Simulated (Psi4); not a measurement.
**wB97X/cc-pVTZ run of GeH2S (SMILES [SH][GeH])**

Aim: the vertical ionisation energy of GeH2S at wB97X/cc-pVTZ, from 2 runs. 

Program for the calculation: Psi4 1.11.

1 further run of the same task is left out (set aside as unsound or not needed).

**1. The molecule**

GeH2S: 4 atoms, total charge 0, spin state singlet. As SMILES, `[SH][GeH]`. The coordinates come from a PBE0-D4/def2-TZVP relaxation.

Bond lengths: S1–Ge2 2.225 Å, S1–H3 1.342 Å, Ge2–H4 1.595 Å. Angles: S1–Ge2–H4 93.7°, Ge2–S1–H3 100.2°.

**2. Energy and forces at wB97X/cc-pVTZ**

Contents of geh2s.dat:

```
memory 1600 MB

molecule {
  S     -0.83771559    -2.27107286     0.51343859
  Ge    -1.59058248     1.39442891    -1.40520035
  H      1.47247460    -1.81810550     1.45735679
  H      1.06051430     2.58117691    -0.60357852
  units au
  symmetry c1
}

set {
  basis                cc-pVTZ
  puream               true
  e_convergence        1e-09
  d_convergence        1e-08
  scf_type             pk
  dft_radial_points    99
  dft_spherical_points 590
}

E, wfn = gradient("wb97x", return_wfn=True)
oeprop(wfn, "MULLIKEN_CHARGES", "WIBERG_LOWDIN_INDICES", "DIPOLE")
print_variables()
```

Run with:

```sh
$ psi4 -i geh2s.dat -o geh2s.out -n 1
```

geh2s.out:

```text
[...]
  Running in c1 symmetry.
[...]
  Nuclear repulsion =  147.947927365054511
[...]
  Multiplicity = 1
[...]
  Nalpha       = 25
  Nbeta        = 25
[...]
    Number of basis functions: 105
[...]
   @RKS iter   1: -2475.12055266993912   -2.43166e+00   2.05359e-02 ADIIS/DIIS
[...]
   @RKS iter  13: -2476.49082748383762   -8.64020e-12   2.99761e-09 DIIS
[...]
    Orbital Energies [Eh]
    ---------------------
    Doubly Occupied:
       1A   -398.579232     2A    -88.873372     3A    -49.831159
       4A    -44.354509     5A    -44.352069     6A    -44.350582
       7A     -8.039565     8A     -6.334412     9A     -6.001457
      10A     -5.997172    11A     -5.995810    12A     -4.514220
      13A     -4.506471    14A     -4.501154    15A     -1.343648
      16A     -1.341866    17A     -1.337422    18A     -1.333332
      19A     -1.331114    20A     -0.860600    21A     -0.622682
      22A     -0.517170    23A     -0.400499    24A     -0.381005
      25A     -0.344287
[...]
  @RKS Final Energy: -2476.49082748383762
   => Energetics <=
    Nuclear Repulsion Energy =            147.9479273650545110
    One-Electron Energy =               -3740.6300284296221434
    Two-Electron Energy =                1198.5924841990783989
    DFT Exchange-Correlation Energy =     -82.4012106183481734
    Empirical Dispersion Energy =           0.0000000000000000
    VV10 Nonlocal Energy =                  0.0000000000000000
    Total Energy =                      -2476.4908274838371653
[...]
  -Total Gradient:
     Atom            X                  Y                   Z
    ------   -----------------  -----------------  -----------------
       1       -0.001295243814    -0.001635331481     0.000055426191
       2       -0.002539684376     0.000570792244    -0.001490257776
       3        0.001695190820     0.000263266452     0.000720942271
       4        0.002110693686     0.000780051036     0.000708578791
[...]
 Multipole Moments:
 ------------------------------------------------------------------------------------
     Multipole            Electronic (a.u.)      Nuclear  (a.u.)        Total (a.u.)
 ------------------------------------------------------------------------------------
 L = 1.  Multiply by 2.5417464519 to convert [e a0] to [Debye]
 Dipole X            :         -3.6659120            3.9383739            0.2724619
 Dipole Y            :          5.7573227           -5.4256735            0.3316491
 Dipole Z            :         -4.2340850            4.2278567           -0.0062283
 Magnitude           :                                                    0.4292615
[...]
  Mulliken Charges: (a.u.)
   Center  Symbol    Alpha    Beta     Spin     Total
       1     S     8.13335  8.13335  0.00000 -0.26670
       2    GE    15.87890 15.87890  0.00000  0.24219
       3     H     0.43454  0.43454  0.00000  0.13093
       4     H     0.55321  0.55321  0.00000 -0.10642
   Total alpha = 25.00000, Total beta = 25.00000, Total charge = -0.00000
  Wiberg Bond Indices using Orthogonal Lowdin Orbitals:
[...]
```

Wall time 6.1 min (1 thread of AMD EPYC 7R43 (Zen 3), shared host); peak memory 1.6 GiB.

**3. The doublet cation, same level**

Contents of input.json:

```json
{
 "schema_name": "qcschema_input",
 "schema_version": 1,
 "molecule": {
  "schema_name": "qcschema_molecule",
  "schema_version": 2,
  "symbols": ["S", "Ge", "H", "H"],
  "geometry": [-0.83771559, -2.27107286, 0.51343859, -1.59058248, 1.39442891, -1.40520035, 1.4724746, -1.8181055, 1.45735679, 1.0605143, 2.58117691, -0.60357852],
  "molecular_charge": 1,
  "molecular_multiplicity": 2,
  "fix_symmetry": "c1"
 },
 "driver": "gradient",
 "model": {
  "method": "wb97x",
  "basis": "cc-pVTZ"
 },
 "keywords": {
  "reference": "uks",
  "puream": true,
  "e_convergence": 1e-09,
  "d_convergence": 1e-08,
  "scf_type": "pk",
  "dft_radial_points": 99,
  "dft_spherical_points": 590,
  "maxiter": 200
 }
}
```

Run with:

```sh
$ psi4 --qcschema input.json -n 1 --memory 1600MB
```

stdout:

```text
[...]
  Running in c1 symmetry.
[...]
  Nuclear repulsion =  147.947927365054511
[...]
  Multiplicity = 2
[...]
  Nalpha       = 25
  Nbeta        = 24
[...]
    Number of basis functions: 105
[...]
   @UKS iter   1: -2474.80113476173119   -2.11225e+00   2.02340e-02 DIIS/ADIIS
[...]
   @UKS iter  19: -2476.13918800376496    0.00000e+00   4.66781e-09 DIIS
[...]
   @S^2 Observed:                7.562821136E-01
[...]
    Orbital Energies [Eh]
    ---------------------
    Alpha Occupied:
       1A   -398.877087     2A    -89.115441     3A    -50.126750
       4A    -44.649939     5A    -44.648258     6A    -44.646802
       7A     -8.278807     8A     -6.630697     9A     -6.241666
      10A     -6.236618    11A     -6.234673    12A     -4.808995
      13A     -4.802685    14A     -4.799103    15A     -1.637795
      16A     -1.636066    17A     -1.633417    18A     -1.630741
      19A     -1.628235    20A     -1.096241    21A     -0.891651
      22A     -0.752956    23A     -0.644308    24A     -0.629336
      25A     -0.602633
    Alpha Virtual:
[...]
  @UKS Final Energy: -2476.13918800376496
   => Energetics <=
    Nuclear Repulsion Energy =            147.9479273650545110
    One-Electron Energy =               -3727.0722699005541472
    Two-Electron Energy =                1185.2471106908706133
    DFT Exchange-Correlation Energy =     -82.2619561591359485
    Empirical Dispersion Energy =           0.0000000000000000
    VV10 Nonlocal Energy =                  0.0000000000000000
    Total Energy =                      -2476.1391880037649571
[...]
 Multipole Moments:
 ------------------------------------------------------------------------------------
     Multipole            Electronic (a.u.)      Nuclear  (a.u.)        Total (a.u.)
 ------------------------------------------------------------------------------------
 L = 1.  Multiply by 2.5417464519 to convert [e a0] to [Debye]
 Dipole X            :         -3.5857277            3.9383739            0.3526462
 Dipole Y            :          6.0781136           -5.4256735            0.6524401
 Dipole Z            :         -4.3301902            4.2278567           -0.1023334
 Magnitude           :                                                    0.7486719
[...]
  -Total Gradient:
     Atom            X                  Y                   Z
    ------   -----------------  -----------------  -----------------
       1        0.027567580476    -0.004148212680     0.015300198852
       2       -0.033661502828     0.031213340608    -0.029730397609
       3       -0.003205180008    -0.011708624001     0.003372447266
       4        0.009346925992    -0.015374195272     0.011088720146
[...]
```

The result, in JSON:

```text
{
 "driver": "gradient",
 "model": {
  "method": "wb97x",
  "basis": "cc-pVTZ"
 },
 "success": true,
 "return_result": [0.02756758047629536, -0.004148212679988356, 0.015300198852333292, -0.033661502828324585, 0.031213340608163144, -0.029730397608998274, -0.0032051800081262793, -0.011708624000849996, 0.0033724472662775215, 0.009346925991803562, -0.015374195271742639, 0.011088720145840482],
 "properties": {
  "calcinfo_nbasis": 105,
  "calcinfo_nmo": 105,
  "calcinfo_nalpha": 25,
  "calcinfo_nbeta": 24,
  "calcinfo_natom": 4,
  "nuclear_repulsion_energy": 147.9479273650545,
  "return_energy": -2476.139188003765,
  "return_gradient": [0.02756758047629536, -0.004148212679988356, 0.015300198852333292, -0.033661502828324585, 0.031213340608163144, -0.029730397608998274, -0.0032051800081262793, -0.011708624000849996, 0.0033724472662775215, 0.009346925991803562, -0.015374195271742639, 0.011088720145840482],
  "scf_one_electron_energy": -3727.072269900554,
  "scf_two_electron_energy": 1185.2471106908706,
  "scf_xc_energy": -82.26195615913595,
  "scf_dipole_moment": [0.35264620935873703, 0.6524400970008832, -0.10233344809023581],
  "scf_total_energy": -2476.139188003765,
  "scf_total_gradient": [0.02756758047629536, -0.004148212679988356, 0.015300198852333292, -0.033661502828324585, 0.031213340608163144, -0.029730397608998274, -0.0032051800081262793, -0.011708624000849996, 0.0033724472662775215, 0.009346925991803562, -0.015374195271742639, 0.011088720145840482],
  "scf_iterations": 19
 }
}
```

Run time: 6.7 min. Hardware: 1 thread of AMD EPYC 7R43 (Zen 3), shared host; peak memory 1.6 GiB.

**4. Results**

At wB97X/cc-pVTZ:

| quantity | value |
| --- | --- |
| singlet GeH2S: total energy | -2476.49083 Eh |
| singlet GeH2S: dipole moment | 1.09 D |
| singlet GeH2S: HOMO energy | -9.37 eV |
| singlet GeH2S: LUMO energy | -0.66 eV |
| singlet GeH2S: HOMO–LUMO gap | 8.70 eV |
| singlet GeH2S: largest force on an atom | 0.154 eV/Å |
| doublet cation: total energy | -2476.13919 Eh |
| doublet cation: HOMO energy (highest over α and β) | -16.35 eV |
| doublet cation: LUMO energy (lowest over α and β) | -9.97 eV |
| doublet cation: ⟨S²⟩ | 0.756 |
| doublet cation: largest force on an atom | 2.812 eV/Å |
| vertical ionisation energy (to the doublet cation) | 9.569 eV |

What this shows: Removing an electron at fixed nuclei costs 9.57 eV (923 kJ/mol). The negative HOMO energy of the first species, 9.37 eV, lies 0.20 eV below that difference.
